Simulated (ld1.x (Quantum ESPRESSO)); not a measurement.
# Pseudopotential generation for antimony: TM, PBE

Aim: build the potential from the settings below, then test how well it stands in for the atom: other configurations, scattering, ghost states and the plane-wave cutoff that it needs.

Program: ld1.x (Quantum ESPRESSO) 7.5. Reference atom: PBE, scalar-relativistic, spherical and spin-unpolarised. All values are calculated.

4 further runs of the same task are left out: 4 that didn't finish.

### 1 Starting point

Typed settings, in words:

```json
{"element": "antimony (Sb, Z = 51)", "type": "norm-conserving Troullier–Martins (Kleinman–Bylander form)", "frozen core": "[Ar] 3d10", "valence charge": "23", "reference configuration": "4s2 4p6 4d10 5s2 5p1 (charge +2)", "partial waves": "4p (bound): rc 1.10 bohr; 4d (bound): rc 1.05 bohr; 4s (bound): rc 0.96 bohr", "occupied shells without a wave": "5p, 5s", "local potential": "the s channel", "core correction": "not asked for"}
```

The outer shells as boxes (Hund's rule for the drawing; the calculation is spin-unpolarised):

```
[Ar] core
3d [↑↓][↑↓][↑↓][↑↓][↑↓]
4s [↑↓]
4p [↑↓][↑↓][↑↓]
4d [↑↓][↑↓][↑↓][↑↓][↑↓]
5s [↑↓]
5p [↑ ][  ][  ]
```

An earlier all-electron run gives the scale for the radii.

All-electron outer shells of the reference configuration (PBE, scalar-relativistic, ld1.x):

```csv
shell,level (eV),outermost node (bohr),outermost maximum (bohr)
3d,-534.40,–,0.24
4s,-167.28,0.39,0.73
4p,-120.22,0.39,0.76
4d,-51.86,0.38,0.84
5s,-29.42,0.95,1.83
5p,-20.08,1.03,2.16
4f,-4.64,–,4.86
```

### 2 The generation run

Sb.in reads:

```
 &input
   title='Sb', zed=51., rel=1, dft='PBE', iswitch=3,
   config='[Kr] 4d10 5s2 5p1',
   nld=3, rlderiv=1.20, eminld=-14.0, emaxld=5.0, deld=0.04
 /
 &inputp
   pseudotype=2, tm=.true., lloc=0,
   nlcc=.false.,
   file_pseudopw='Sb.UPF', file_wfcaegen='ae.wfc', file_wfcncgen='nc.wfc', file_beta='beta', file_chi='chi'
 /
3
4P  2  1   6.00   0.00  1.10  1.10  0.0
4D  3  2  10.00   0.00  1.05  1.05  0.0
4S  1  0   2.00   0.00  0.96  0.96  0.0
 &test
   configts(1)='4s2 4p6 4d10 5s2 5p1'
 /
```

The run is started by

```sh
$ ld1.x < Sb.in > Sb.out
```

Output in Sb.out (without the banner and most projector matrices):

```text
     Program LD1 v.7.5
     --------------------------- All-electron run ----------------------------

     Sb
     scalar relativistic calculation

     atomic number is 51.00
     dft =PBE   lsd =0 sic =0 latt =0  beta=0.20 tr2=1.0E-14
     Exchange-correlation= PBE
                           (   1   4   3   4   0   0   0)
     mesh =1243 r(mesh) =  98.80758 a.u. xmin = -7.00 dx = 0.01250
     1 Ry =  13.60569312 eV, c = 137.03599908

     n l     nl                  e(Ry)          e(Ha)          e(eV)
     1 0     1S 1( 2.00)     -2228.8101     -1114.4051    -30324.5064
     2 0     2S 1( 2.00)      -340.3153      -170.1576     -4630.2254
     2 1     2P 1( 6.00)      -305.6506      -152.8253     -4158.5889
     3 0     3S 1( 2.00)       -67.8144       -33.9072      -922.6621
     3 1     3P 1( 6.00)       -56.5154       -28.2577      -768.9314
     4 0     4S 1( 2.00)       -12.2945        -6.1473      -167.2757
     4 1     4P 1( 6.00)        -8.8359        -4.4180      -120.2191
     3 2     3D 1(10.00)       -39.2777       -19.6389      -534.4009
     4 2     4D 1(10.00)        -3.8115        -1.9058       -51.8583
     5 0     5S 1( 2.00)        -2.1620        -1.0810       -29.4161
     5 1     5P 1( 1.00)        -1.4759        -0.7380       -20.0809

     final scf error:  9.0E-15 reached in  24 iterations

     Etot =  -12961.123165 Ry,   -6480.561582 Ha, -176345.064312 eV

     Ekin =   13556.341103 Ry,    6778.170551 Ha,  184443.416914 eV
     Encl =  -31281.693787 Ry,  -15640.846894 Ha, -425609.126034 eV
     Eh   =    5103.429201 Ry,    2551.714601 Ha,   69435.691589 eV
     Exc  =    -339.199682 Ry,    -169.599841 Ha,   -4615.046780 eV

     normalization and overlap integrals

     s(1S/1S) =  1.000000  <r> =   0.0284  <r2> =    0.0011  r(max) =   0.0184
     s(2S/2S) =  1.000000  <r> =   0.1226  <r2> =    0.0177  r(max) =   0.1034
     s(2P/2P) =  1.000000  <r> =   0.1071  <r2> =    0.0140  r(max) =   0.0826
     s(3S/3S) =  1.000000  <r> =   0.3305  <r2> =    0.1249  r(max) =   0.2991
     s(3P/3P) =  1.000000  <r> =   0.3287  <r2> =    0.1254  r(max) =   0.2918
     s(4S/4S) =  1.000000  <r> =   0.7907  <r2> =    0.7069  r(max) =   0.7266
     s(4P/4P) =  1.000000  <r> =   0.8520  <r2> =    0.8284  r(max) =   0.7639
     s(3D/3D) =  1.000000  <r> =   0.3054  <r2> =    0.1106  r(max) =   0.2449
     s(4D/4D) =  1.000000  <r> =   1.0249  <r2> =    1.2378  r(max) =   0.8442
     s(5S/5S) =  1.000000  <r> =   2.0882  <r2> =    4.9072  r(max) =   1.8325
     s(5P/5P) =  1.000000  <r> =   2.4975  <r2> =    7.0536  r(max) =   2.1558

     ------------------------ End of All-electron run ------------------------

     --------------------- Generating NC pseudopotential ---------------------

      Generating local pot.: lloc=0, matching radius rcloc =   0.9600

      Wfc   4P  rcut= 1.098  Using Troullier-Martins method

      Wfc   4D  rcut= 1.044  Using Troullier-Martins method

     ------------------- End of pseudopotential generation -------------------

     [... the all-electron block is printed once more ...]


     Computing logarithmic derivative in   1.20556
     Computing logarithmic derivative in   1.20556
     Computing the partial wave expansion
       no projector for channel:   0
     R is outside the sphere for l=    1 j= 0.00
     R is outside the sphere for l=    2 j= 0.00

     ---------------------- Testing the pseudopotential ----------------------

     Sb
     scalar relativistic calculation

     atomic number is 51.00   valence charge is 23.00
     dft =PBE   lsd =0 sic =0 latt =0  beta=0.20 tr2=1.0E-14
     mesh =1243 r(mesh) =  98.80758 xmin = -7.00 dx = 0.01250

     n l     nl             e AE (Ry)        e PS (Ry)    De AE-PS (Ry)
     1 0     4S   1( 2.00)      -12.29454      -12.29467        0.00013
     2 1     4P   1( 6.00)       -8.83594       -8.83601        0.00007
     3 2     4D   1(10.00)       -3.81151       -3.81154        0.00003
     2 0     5S   1( 2.00)       -2.16204       -2.21142        0.04938  !
     3 1     5P   1( 1.00)       -1.47592       -1.50009        0.02416  !

     eps = 7.0E-16  iter = 20

     Etot =  -12961.123165 Ry,   -6480.561582 Ha, -176345.064312 eV
     Etotps =  -478.711910 Ry,    -239.355955 Ha,   -6513.207340 eV

     Ekin =     174.346570 Ry,      87.173285 Ha,    2372.105935 eV
     Encl =    -962.103272 Ry,    -481.051636 Ha,  -13090.081872 eV
     Ehrt =     368.367335 Ry,     184.183667 Ha,    5011.892915 eV
     Ecxc =     -37.220294 Ry,     -18.610147 Ha,    -506.407897 eV
     Epseu=     -22.102249 Ry,     -11.051125 Ha,    -300.716420 eV

     ---------------------- End of pseudopotential test ----------------------
```

It took 1.7 s on 1 thread, shared host. This counts the later configuration tests of the new file too.

Partial waves on a coarse radial grid (AE all-electron, PS pseudo):

| r (bohr) | 4p AE | 4p PS | 4s AE | 4s PS |
| --- | --- | --- | --- | --- |
| 0.055 | 0.4515 | 0.0130 | 0.3252 | 0.0626 |
| 0.110 | 0.1647 | 0.0515 | 0.3502 | 0.1283 |
| 0.165 | -0.3738 | 0.1144 | -0.2696 | 0.2003 |
| 0.220 | -0.6675 | 0.1998 | -0.6899 | 0.2820 |
| 0.275 | -0.6459 | 0.3050 | -0.7152 | 0.3765 |
| 0.330 | -0.4057 | 0.4264 | -0.4503 | 0.4865 |
| 0.385 | -0.0633 | 0.5594 | -0.0511 | 0.6131 |
| 0.440 | 0.2936 | 0.6981 | 0.3633 | 0.7540 |
| 0.495 | 0.6123 | 0.8355 | 0.7232 | 0.9026 |
| 0.550 | 0.8681 | 0.9633 | 0.9988 | 1.0470 |
| 0.605 | 1.0539 | 1.0730 | 1.1846 | 1.1717 |
| 0.660 | 1.1732 | 1.1572 | 1.2883 | 1.2609 |
| 0.715 | 1.2346 | 1.2100 | 1.3241 | 1.3038 |
| 0.770 | 1.2492 | 1.2292 | 1.3078 | 1.2984 |
| 0.825 | 1.2281 | 1.2164 | 1.2543 | 1.2517 |
| 0.880 | 1.1811 | 1.1760 | 1.1763 | 1.1760 |
| 0.935 | 1.1168 | 1.1152 | 1.0840 | 1.0840 |
| 0.990 | 1.0416 | 1.0414 | 0.9851 | 0.9851 |
| 1.045 | 0.9610 | 0.9609 | 0.8851 | 0.8851 |
| 1.100 | 0.8786 | 0.8786 | 0.7879 | 0.7879 |
| 1.155 | 0.7973 | 0.7973 | 0.6959 | 0.6959 |
| 1.210 | 0.7191 | 0.7191 | 0.6108 | 0.6108 |
| 1.265 | 0.6452 | 0.6452 | 0.5331 | 0.5331 |
| 1.320 | 0.5762 | 0.5762 | 0.4631 | 0.4631 |
| 1.375 | 0.5127 | 0.5127 | 0.4006 | 0.4006 |
| 1.430 | 0.4546 | 0.4546 | 0.3454 | 0.3454 |

(Part 1 of 2 ends here.)
